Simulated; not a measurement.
# CH2ClNOSSi: the cost of one run

Method: UKS PBE-D4/STO-3G.

## Step 1: The starting structure

Bond lengths: N1–Si2 1.721 Å, Si2–Cl3 2.040 Å, Si2–O4 1.672 Å, Si2–C5 1.686 Å, O4–C5 1.256 Å, C5–S6 1.612 Å, N1–H7 1.041 Å, N1–H8 1.014 Å. Angles: N1–Si2–Cl3 109.2°, N1–Si2–O4 104.1°, N1–Si2–C5 126.0°, Cl3–Si2–O4 101.7°, Cl3–Si2–C5 118.2°, O4–Si2–C5 43.9°, Si2–N1–H7 102.0°, Si2–N1–H8 104.7°, H7–N1–H8 104.7°, Si2–O4–C5 68.6°, Si2–C5–O4 67.4°, Si2–C5–S6 160.8°, O4–C5–S6 131.8°.

Structure file:

```xyz
8

N     0.1282   -1.6092   -0.1542
Si    0.5507    0.0578   -0.0988
Cl    1.0327    0.6911   -1.9776
O    -0.9043    0.8396    0.1600
C    -0.0387    1.1934    0.9991
S    -0.0968    2.2361    2.2267
H    -0.9112   -1.5710   -0.1058
H     0.3314   -1.8950   -1.1051
```

## Step 2: Relaxing the start

input.yaml

```yaml
crystal:
  periodic: [false, false, false]
  atoms:
    - { symbol: "N", position_ang: [0.1282, -1.6092, -0.1542] }
    - { symbol: Si, position_ang: [0.5507, 0.0578, -0.0988] }
    - { symbol: Cl, position_ang: [1.0327, 0.6911, -1.9776] }
    - { symbol: O, position_ang: [-0.9043, 0.8396, 0.16] }
    - { symbol: C, position_ang: [-0.0387, 1.1934, 0.9991] }
    - { symbol: S, position_ang: [-0.0968, 2.2361, 2.2267] }
    - { symbol: H, position_ang: [-0.9112, -1.571, -0.1058] }
    - { symbol: H, position_ang: [0.3314, -1.895, -1.1051] }
magnetization:
  spin_polarized: true
basis:
  gaussian: { orbitals: STO-3G }
hamiltonian:
  xc: pbe
  dispersion: d4
relax:
  f_tol: 0.02
  max_steps: 40
```

Run with:

```sh
$ dft run input.yaml --threads 1 --pin off --max-ram 2048MiB --backend cpu --events-out ev --progress --plain --runs-dir out
```

What time and memory should one allow on 1 thread of Arm Neoverse V1, shared host?

About 97 s, with a peak of 0.23 GiB.
